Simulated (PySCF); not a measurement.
# C6H9FO: runs on many settings

Which settings matter for C6H9FO (`C[C@@H]1C=C(F)[C@@H](C)O1`)?

The runs use PySCF 2.14.0, with density-fitted response routines of our own; the level of theory stands in each step. All values are computed, except where a source is named. Atoms count from 0, in the outputs and in this text.

1 further run of the same task is left out (it didn't finish).

### 1 The molecule as given

17 atoms, charge 0, multiplicity 1; geometry from: GFN2-xTB.

Bonds of the start (Å): C0–C1 1.53, C1–C2 1.50, C2–C3 1.32, C3–F4 1.34, C3–C5 1.50, C5–C6 1.53, C5–O7 1.42, O7–C1 1.43, C0–H8 1.09, C0–H9 1.09, C0–H10 1.09, C1–H11 1.10, C2–H12 1.07, C5–H13 1.10, C6–H14 1.09, C6–H15 1.09, C6–H16 1.09.

### 2 Nuclear shieldings: PBE0/pcSseg-1

Job settings and geometry (Å):

```
{"job": {"kind": "nmr", "xc": "PBE0", "basis": "pcSseg-1"}, "charge": 0, "multiplicity": 1}
C      2.373766    -0.456045     0.282634
C      1.074998    -0.217899    -0.489970
C      0.600245     1.201100    -0.380230
C     -0.579327     1.195476     0.211319
F     -1.343400     2.246473     0.528852
C     -1.054702    -0.199688     0.504114
C     -2.354494    -0.532120    -0.232576
O      0.019126    -1.010498     0.056187
H      2.632824    -1.509976     0.241845
H      2.242829    -0.167648     1.322609
H      3.178187     0.128918    -0.154492
H      1.222583    -0.512642    -1.540831
H      1.176722     2.040292    -0.714514
H     -1.200652    -0.355077     1.585044
H     -3.147620     0.127706     0.109449
H     -2.632717    -1.563266    -0.035924
H     -2.215365    -0.403075    -1.303426
```

Level: GIAO PBE0/pcSseg-1 NMR shielding, non-relativistic, gas phase.

On the command line:

```sh
OMP_NUM_THREADS=1 python probes_run.py task.json out
```

This one command runs all jobs of the session in turn.

Output:

```text
coarse grid: 14272 points
cycle   1  E = -408.4263488999  dE =  1.172e+00  |g| = 7.163e-01  |ddm| = 3.632e+00
cycle   2  E = -408.3410251170  dE =  8.532e-02  |g| = 9.992e-01  |ddm| = 1.324e+00
cycle   3  E = -408.5217264024  dE = -1.807e-01  |g| = 1.126e-01  |ddm| = 8.647e-01
cycle   4  E = -408.5241687962  dE = -2.442e-03  |g| = 4.082e-02  |ddm| = 1.200e-01
cycle   5  E = -408.5245017547  dE = -3.330e-04  |g| = 1.261e-02  |ddm| = 3.941e-02
cycle   6  E = -408.5245310382  dE = -2.928e-05  |g| = 4.781e-03  |ddm| = 1.359e-02
cycle   7  E = -408.5245360357  dE = -4.998e-06  |g| = 8.070e-04  |ddm| = 4.231e-03
final grid: 138408 points
cycle   8  E = -408.5914797866  dE = -3.707e-05  |g| = 1.254e-02  |ddm| = 3.265e-02
cycle   9  E = -408.5914475508  dE =  3.224e-05  |g| = 1.854e-02  |ddm| = 2.086e-02
cycle  10  E = -408.5915101263  dE = -6.258e-05  |g| = 1.425e-03  |ddm| = 1.272e-02
cycle  11  E = -408.5915105624  dE = -4.361e-07  |g| = 1.947e-04  |ddm| = 1.380e-03
cycle  12  E = -408.5915105678  dE = -5.408e-09  |g| = 1.206e-04  |ddm| = 2.513e-04
cycle  13  E = -408.5915105710  dE = -3.185e-09  |g| = 3.053e-05  |ddm| = 1.109e-04
cycle  14  E = -408.5915105712  dE = -2.085e-10  |g| = 9.703e-06  |ddm| = 3.411e-05
converged SCF energy = -408.5915105712

GIAO shielding tensors (ppm)
atom      isotropic    diamagn.    paramagn.     s11        s22        s33       span
  0 C      160.577     248.163     -87.586    145.772    151.953    184.005     38.233
  1 C      104.292     242.888    -138.596     73.631     90.390    148.856     75.225
  2 C       76.027     261.147    -185.119     -9.343     94.828    142.597    151.940
  3 C       14.228     255.720    -241.492    -78.979     54.694     66.968    145.947
  4 F      313.715     473.741    -160.026    207.429    290.468    443.249    235.820
  5 C      105.847     244.790    -138.943     77.416     91.801    148.324     70.908
  6 C      163.392     247.819     -84.428    147.859    156.947    185.369     37.511
  7 O      262.994     399.613    -136.619    194.689    288.331    305.961    111.272
  8 H       30.084      29.259       0.825     26.201     27.867     36.184      9.983
  9 H       30.595      30.239       0.356     27.265     29.669     34.851      7.586
 10 H       30.696      29.121       1.576     26.709     28.301     37.079     10.370
 11 H       26.507      30.489      -3.981     22.798     25.868     30.855      8.057
 12 H       26.571      32.489      -5.918     24.327     26.398     28.988      4.661
 13 H       26.703      30.273      -3.570     22.952     26.660     30.498      7.546
 14 H       30.447      28.715       1.732     26.084     28.780     36.477     10.393
 15 H       30.117      28.940       1.177     26.258     27.903     36.190      9.931
 16 H       30.603      29.950       0.653     27.252     29.219     35.338      8.086
```

Run time: 33 s. Hardware: 1 thread of Arm Neoverse V1, shared host; peak memory 0.82 GiB.

Shifts follow as δ = σ(reference) − σ, with reference shieldings (ppm) from runs at the same level and on the same kind of geometry: 1H TMS 31.72, 13C TMS 186.9, 19F CFCl3 170.9, 17O H2O 336.1. The references are single molecules in the gas phase, so shifts against H2O, NH3, PH3, H3PO4 or CFCl3 are not on the usual liquid scales and can be off by tens of ppm. Atoms listed in one row are averaged.

```
        atoms                                environment  σ (ppm)  δ (ppm)  δ scaled to CDCl3
           C3            fully substituted alkene carbon     14.2    172.7              166.6
           C2                                  alkene CH     76.0    110.9              106.3
           C1                 allylic sp3 CH bonded to O    104.3     82.6               78.7
           C5                 allylic sp3 CH bonded to O    105.8     81.1               77.2
           C0                              methyl carbon    160.6     26.3               23.8
           C6                              methyl carbon    163.4     23.5               21.1
          H11  hydrogen on an allylic sp3 CH bonded to O    26.51     5.21               5.02
          H12                   hydrogen on an alkene CH    26.57     5.15               4.96
          H13  hydrogen on an allylic sp3 CH bonded to O    26.70     5.01               4.83
H14, H15, H16                hydrogen on a methyl carbon    30.39     1.33               1.36
  H8, H9, H10                hydrogen on a methyl carbon    30.46     1.26               1.29
           F4                           vinylic fluorine    313.7   -142.8                  –
           O7                               ether oxygen    263.0     73.1                  –
```

The scaled column applies a straight-line fit of computed shieldings to shifts measured in CDCl3, and one for carbons that bear F (root-mean-square error 0.16 ppm for H, 1.9 ppm for C).

The run also stored atomic charges by several schemes (e):

| atoms | Mulliken | IAO | Hirshfeld | ESP fit |
| --- | --- | --- | --- | --- |
| C0 | -0.21 | -0.43 | -0.13 | -0.56 |
| C1 | 0.06 | 0.10 | 0.05 | 0.46 |
| C2 | -0.20 | -0.24 | -0.08 | -0.48 |
| C3 | 0.27 | 0.27 | 0.08 | 0.19 |
| F4 | -0.26 | -0.26 | -0.08 | -0.16 |
| C5 | 0.02 | 0.08 | 0.04 | 0.40 |
| C6 | -0.22 | -0.43 | -0.13 | -0.56 |
| O7 | -0.52 | -0.41 | -0.14 | -0.48 |

Mayer bond orders: C0–C1 1.02, C1–C2 1.02, C2–C3 1.83, C3–F4 0.97, C3–C5 1.01, C5–C6 1.01, C5–O7 0.92, O7–C1 0.90.

Ring of atoms C1, C2, C3, C5, O7: NICS(0) -6.3, NICS(1) -2.6, NICS(1)zz -2.6 ppm (means of both faces).

### 3 TDDFT and polarisability: PBE0/def2-SVPD

The job, as its differences from that of step 2:

```diff
@@ -1,2 +1,2 @@
-{"job": {"kind": "nmr", "xc": "PBE0", "basis": "pcSseg-1"}, "charge": 0, "multiplicity": 1}
+{"job": {"kind": "uv", "xc": "PBE0", "basis": "def2-SVPD", "nstates": 6, "ntriplets": 2}, "charge": 0, "multiplicity": 1}
 C      2.373766    -0.456045     0.282634
```

With the program's defaults for keys left out, this is: TDDFT PBE0/def2-SVPD, vertical, gas phase, core orbitals frozen in the response.

Output:

```text
coarse grid: 14272 points
cycle   1  E = -408.2023803812  dE =  1.100e+00  |g| = 6.756e-01  |ddm| = 6.295e+00
cycle   2  E = -408.1150309166  dE =  8.735e-02  |g| = 9.625e-01  |ddm| = 2.269e+00
cycle   3  E = -408.2922969158  dE = -1.773e-01  |g| = 1.120e-01  |ddm| = 1.425e+00
cycle   4  E = -408.2947539112  dE = -2.457e-03  |g| = 3.958e-02  |ddm| = 2.288e-01
cycle   5  E = -408.2950724726  dE = -3.186e-04  |g| = 1.217e-02  |ddm| = 7.191e-02
cycle   6  E = -408.2950991854  dE = -2.671e-05  |g| = 4.584e-03  |ddm| = 2.251e-02
cycle   7  E = -408.2951037640  dE = -4.579e-06  |g| = 8.001e-04  |ddm| = 8.290e-03
final grid: 138408 points
cycle   8  E = -408.3612068025  dE = -3.831e-05  |g| = 1.191e-02  |ddm| = 1.644e-01
cycle   9  E = -408.3611750873  dE =  3.172e-05  |g| = 1.775e-02  |ddm| = 3.789e-02
cycle  10  E = -408.3612354823  dE = -6.039e-05  |g| = 1.415e-03  |ddm| = 2.229e-02
cycle  11  E = -408.3612359439  dE = -4.616e-07  |g| = 2.099e-04  |ddm| = 2.509e-03
cycle  12  E = -408.3612359509  dE = -7.016e-09  |g| = 1.238e-04  |ddm| = 6.427e-04
cycle  13  E = -408.3612359543  dE = -3.395e-09  |g| = 3.127e-05  |ddm| = 2.403e-04
cycle  14  E = -408.3612359546  dE = -2.229e-10  |g| = 1.033e-05  |ddm| = 7.738e-05
converged SCF energy = -408.3612359546

Static polarisability (au): isotropic 74.359, principal 61.863 68.680 92.536

Singlet excitations
state   eV       nm        f      main configurations
  1   6.2161    199.5   0.13787   H->L 0.88, H-1->L 0.10
  2   6.7158    184.6   0.00470   H->L+1 0.95
  3   7.0015    177.1   0.00297   H->L+2 0.84
  4   7.3822    168.0   0.01096   H->L+3 0.75, H-1->L 0.14
  5   7.5055    165.2   0.07572   H-1->L 0.63, H->L+3 0.14, H-1->L+1 0.08
  6   7.5640    163.9   0.02234   H->L+4 0.72, H-1->L+1 0.19

Triplet excitations (Tamm-Dancoff, eV): 4.4465 6.3884
```

Wall time 53 s (1 thread of Arm Neoverse V1, shared host); peak memory 0.96 GiB.

Frontier orbitals and where they lie:

```csv
orbital,eV,atoms
HOMO−3,-9.96,"C6 14 %, C5 13 %, C0 12 %"
HOMO−2,-9.25,"O7 38 %, C2 11 %, F4 10 %"
HOMO−1,-8.07,"O7 41 %, C2 18 %, C3 15 %"
HOMO,-7.00,"O7 20 %, C2 17 %, C3 15 %"
LUMO,0.24,"C3 26 %, C2 24 %, F4 6 %"
LUMO+1,0.85,"C2 17 %, C3 15 %, C6 8 %"
LUMO+2,1.16,"F4 12 %, C0 11 %, C6 10 %"
```

With each of the 6 states as a Gaussian band of 0.4 eV half-width at 1/e, the curve within the window shown has maxima at 200 nm (ε 5,600), 166 nm (ε 4,400) L/(mol cm). Beyond the last state computed it falls off for lack of states. The curve at chosen wavelengths:

| nm | ε (L/mol/cm) |
| --- | --- |
| 158 | 1994 |
| 161 | 3324 |
| 163 | 4023 |
| 166 | 4375 |
| 168 | 4098 |
| 171 | 3173 |
| 173 | 2456 |
| 176 | 1567 |
| 178 | 1199 |
| 181 | 1038 |
| 183 | 1191 |
| 186 | 1792 |
| 188 | 2405 |
| 191 | 3518 |
| 193 | 4270 |
| 196 | 5184 |
| 198 | 5533 |
| 201 | 5567 |
| 203 | 5277 |
| 206 | 4491 |
| 208 | 3835 |
| 211 | 2822 |
| 213 | 2202 |
| 216 | 1429 |
| 218 | 1031 |
| 221 | 600 |

Further results of this job:

```csv
property,computed
dipole moment (D),0.82
polarisability (Å³),11.02
HOMO–LUMO gap (eV),7.24
−ε(HOMO) (eV),7.00
```

### 4 Shielding tensors: M06-2X/cc-pVDZ

The job, as its differences from that of step 3:

```diff
@@ -1,2 +1,2 @@
-{"job": {"kind": "uv", "xc": "PBE0", "basis": "def2-SVPD", "nstates": 6, "ntriplets": 2}, "charge": 0, "multiplicity": 1}
+{"job": {"kind": "nmr", "xc": "M06-2X", "basis": "cc-pVDZ", "pop": false, "scf": {"damp": 2.0, "max_cycle": 62}, "gauge": [0, 0, 50]}, "charge": 0, "multiplicity": 1}
 C      2.373766    -0.456045     0.282634
```

With the program's defaults for keys left out, this is: common gauge origin M06-2X/cc-pVDZ NMR shielding, non-relativistic, gas phase.

Output:

```text
damping 2.00 in the first 6 cycles
final grid: 138408 points
cycle   1  E = -408.8500152000  dE =  1.584e+00  |g| = 6.883e-01  |ddm| = 7.162e+00
cycle   2  E = -407.9406418331  dE =  9.094e-01  |g| = 2.199e+00  |ddm| = 2.250e+00
cycle   3  E = -398.4341330301  dE =  9.507e+00  |g| = 5.890e+00  |ddm| = 9.695e+00
cycle   4  E = -318.2136940760  dE =  8.022e+01  |g| = 1.643e+01  |ddm| = 5.471e+01
cycle   5  E = -142.0649759743  dE =  1.761e+02  |g| = 1.352e+01  |ddm| = 7.902e+01
cycle   6  E = -208.1777842788  dE = -6.611e+01  |g| = 1.438e+01  |ddm| = 1.409e+02
cycle   7  E = -146.8311574658  dE =  6.135e+01  |g| = 1.589e+01  |ddm| = 1.215e+02
cycle   8  E = -295.7477922152  dE = -1.489e+02  |g| = 1.245e+01  |ddm| = 1.222e+02
cycle   9  E = -348.8522242313  dE = -5.310e+01  |g| = 1.091e+01  |ddm| = 7.693e+01
cycle  10  E = -401.6059215786  dE = -5.275e+01  |g| = 4.840e+00  |ddm| = 3.400e+01
cycle  11  E = -390.3480807819  dE =  1.126e+01  |g| = 5.731e+00  |ddm| = 1.908e+01
cycle  12  E = -407.9698981524  dE = -1.762e+01  |g| = 2.145e+00  |ddm| = 1.722e+01
cycle  13  E = -408.6160998160  dE = -6.462e-01  |g| = 1.063e+00  |ddm| = 2.623e+00
cycle  14  E = -408.8119162209  dE = -1.958e-01  |g| = 8.138e-01  |ddm| = 2.041e+00
cycle  15  E = -408.9415294752  dE = -1.296e-01  |g| = 1.520e-01  |ddm| = 1.185e+00
cycle  16  E = -408.9463871692  dE = -4.858e-03  |g| = 6.941e-02  |ddm| = 3.449e-01
cycle  17  E = -408.9474161219  dE = -1.029e-03  |g| = 1.977e-02  |ddm| = 1.191e-01
cycle  18  E = -408.9475003747  dE = -8.425e-05  |g| = 1.288e-02  |ddm| = 3.639e-02
cycle  19  E = -408.9475291852  dE = -2.881e-05  |g| = 2.602e-03  |ddm| = 2.028e-02
cycle  20  E = -408.9475306360  dE = -1.451e-06  |g| = 6.341e-04  |ddm| = 4.682e-03
cycle  21  E = -408.9475307276  dE = -9.156e-08  |g| = 2.523e-04  |ddm| = 1.332e-03
cycle  22  E = -408.9475307440  dE = -1.641e-08  |g| = 5.678e-05  |ddm| = 4.715e-04
cycle  23  E = -408.9475307450  dE = -1.043e-09  |g| = 3.084e-05  |ddm| = 1.561e-04
cycle  24  E = -408.9475307453  dE = -2.407e-10  |g| = 9.611e-06  |ddm| = 6.621e-05
converged SCF energy = -408.9475307453

GIAO shielding tensors (ppm)
atom      isotropic    diamagn.    paramagn.     s11        s22        s33       span
  0 C      270.644     996.101    -725.457   -211.664    204.797    818.799   1030.463
  1 C     -289.649   -1203.781     914.132   -805.909   -494.701    431.661   1237.570
  2 C     -237.356    -842.772     605.417   -746.284   -430.191    464.408   1210.692
  3 C       48.806     769.279    -720.473   -192.065    -18.185    356.668    548.733
  4 F      605.369    1240.831    -635.462    105.559    535.572   1174.976   1069.418
  5 C      559.688    2069.758   -1510.070    -28.497    760.876    946.685    975.181
  6 C       64.974    -374.850     439.824   -474.401     71.308    598.016   1072.418
  7 O      324.707     685.498    -360.791   -496.151    342.499   1127.774   1623.925
  8 H       44.918     184.362    -139.444   -777.058     13.770    898.042   1675.100
  9 H      975.534    3834.387   -2858.853    -15.691   1422.041   1520.253   1535.944
 10 H     -270.093   -1045.346     775.253   -977.694   -489.728    657.143   1634.837
 11 H    -1190.645   -4402.557    3211.912  -1886.094  -1836.270    150.427   2036.521
 12 H     -491.844   -1628.115    1136.270  -1279.707   -844.892    649.066   1928.773
 13 H     1322.835    4732.482   -3409.646      1.426   1960.467   2006.614   2005.188
 14 H      198.939     652.704    -453.765   -673.247    321.482    948.582   1621.828
 15 H      106.850     272.642    -165.792   -756.746    142.048    935.248   1691.995
 16 H     -970.929   -3879.720    2908.791  -1547.015  -1485.101    119.330   1666.345
```

Wall time 47 s (1 thread of Arm Neoverse V1, shared host); peak memory 0.7 GiB.

The run ended normally, but its values are not to be used for the molecule: a common gauge origin replaces GIAOs, so the shieldings depend on where the origin lies. Its shieldings differ from those of step 2 (PBE0/pcSseg-1) by up to 1296 ppm (H13).

### 5 Nuclear shieldings: KT3/def2-SVP

The job, as its differences from that of step 4:

```diff
@@ -1,2 +1,2 @@
-{"job": {"kind": "nmr", "xc": "M06-2X", "basis": "cc-pVDZ", "pop": false, "scf": {"damp": 2.0, "max_cycle": 62}, "gauge": [0, 0, 50]}, "charge": 0, "multiplicity": 1}
+{"job": {"kind": "nmr", "xc": "KT3", "basis": "def2-SVP", "pop": false, "grid": 3}, "charge": 0, "multiplicity": 1}
 C      2.373766    -0.456045     0.282634
```

Method: GIAO KT3/def2-SVP NMR shielding, non-relativistic, gas phase.

Output:

```text
coarse grid: 14272 points
cycle   1  E = -414.5194811353  dE =  9.340e-01  |g| = 8.872e-01  |ddm| = 4.363e+00
cycle   2  E = -414.1933604302  dE =  3.261e-01  |g| = 1.550e+00  |ddm| = 3.341e+00
cycle   3  E = -414.6710858306  dE = -4.777e-01  |g| = 2.145e-01  |ddm| = 2.554e+00
cycle   4  E = -414.6812617447  dE = -1.018e-02  |g| = 6.723e-02  |ddm| = 3.154e-01
cycle   5  E = -414.6819560098  dE = -6.943e-04  |g| = 3.865e-02  |ddm| = 1.073e-01
cycle   6  E = -414.6823108311  dE = -3.548e-04  |g| = 8.863e-03  |ddm| = 5.109e-02
cycle   7  E = -414.6823288614  dE = -1.803e-05  |g| = 3.497e-03  |ddm| = 1.289e-02
cycle   8  E = -414.6823316819  dE = -2.821e-06  |g| = 5.371e-04  |ddm| = 4.194e-03
final grid: 201328 points
cycle   9  E = -414.7538127658  dE = -5.408e-05  |g| = 2.618e-02  |ddm| = 8.233e-02
cycle  10  E = -414.7534469072  dE =  3.659e-04  |g| = 5.125e-02  |ddm| = 7.938e-02
cycle  11  E = -414.7539306137  dE = -4.837e-04  |g| = 3.359e-03  |ddm| = 5.744e-02
cycle  12  E = -414.7539335100  dE = -2.896e-06  |g| = 8.958e-04  |ddm| = 4.460e-03
cycle  13  E = -414.7539337071  dE = -1.971e-07  |g| = 2.551e-04  |ddm| = 1.453e-03
cycle  14  E = -414.7539337214  dE = -1.432e-08  |g| = 7.622e-05  |ddm| = 3.356e-04
cycle  15  E = -414.7539337224  dE = -1.017e-09  |g| = 2.221e-05  |ddm| = 1.003e-04
cycle  16  E = -414.7539337225  dE = -9.743e-11  |g| = 4.854e-06  |ddm| = 2.481e-05
converged SCF energy = -414.7539337225

GIAO shielding tensors (ppm)
atom      isotropic    diamagn.    paramagn.     s11        s22        s33       span
  0 C      169.509     247.432     -77.922    156.983    161.468    190.078     33.095
  1 C      114.911     249.193    -134.282     84.900    102.553    157.278     72.378
  2 C       98.348     255.470    -157.122     31.099    109.106    154.838    123.739
  3 C       39.848     258.131    -218.283    -32.270     71.218     80.597    112.867
  4 F      314.298     470.621    -156.323    212.524    288.196    442.174    229.650
  5 C      116.453     251.764    -135.311     87.677    103.694    157.988     70.311
  6 C      171.914     247.184     -75.271    158.851    165.800    191.089     32.238
  7 O      266.082     401.519    -135.436    206.129    287.868    304.249     98.120
  8 H       30.469      29.598       0.870     26.982     28.322     36.103      9.121
  9 H       30.940      31.691      -0.752     27.925     30.057     34.837      6.912
 10 H       30.918      29.154       1.764     27.097     28.801     36.857      9.760
 11 H       26.672      31.358      -4.687     23.053     26.134     30.828      7.775
 12 H       27.082      34.266      -7.184     24.892     27.046     29.308      4.417
 13 H       26.877      31.414      -4.537     23.130     26.983     30.517      7.387
 14 H       30.715      28.881       1.834     26.599     29.246     36.300      9.701
 15 H       30.535      29.298       1.237     27.075     28.442     36.089      9.014
 16 H       30.966      31.506      -0.540     27.915     29.665     35.319      7.404
```

Run time: 36 s. Hardware: 1 thread of Arm Neoverse V1, shared host; peak memory 0.57 GiB.

This run: δ C3 153.6, C2 95.1, C1 78.6, C5 77.0, H11 5.17, H13 4.96 ppm.

(Part 1 of 2 ends here.)
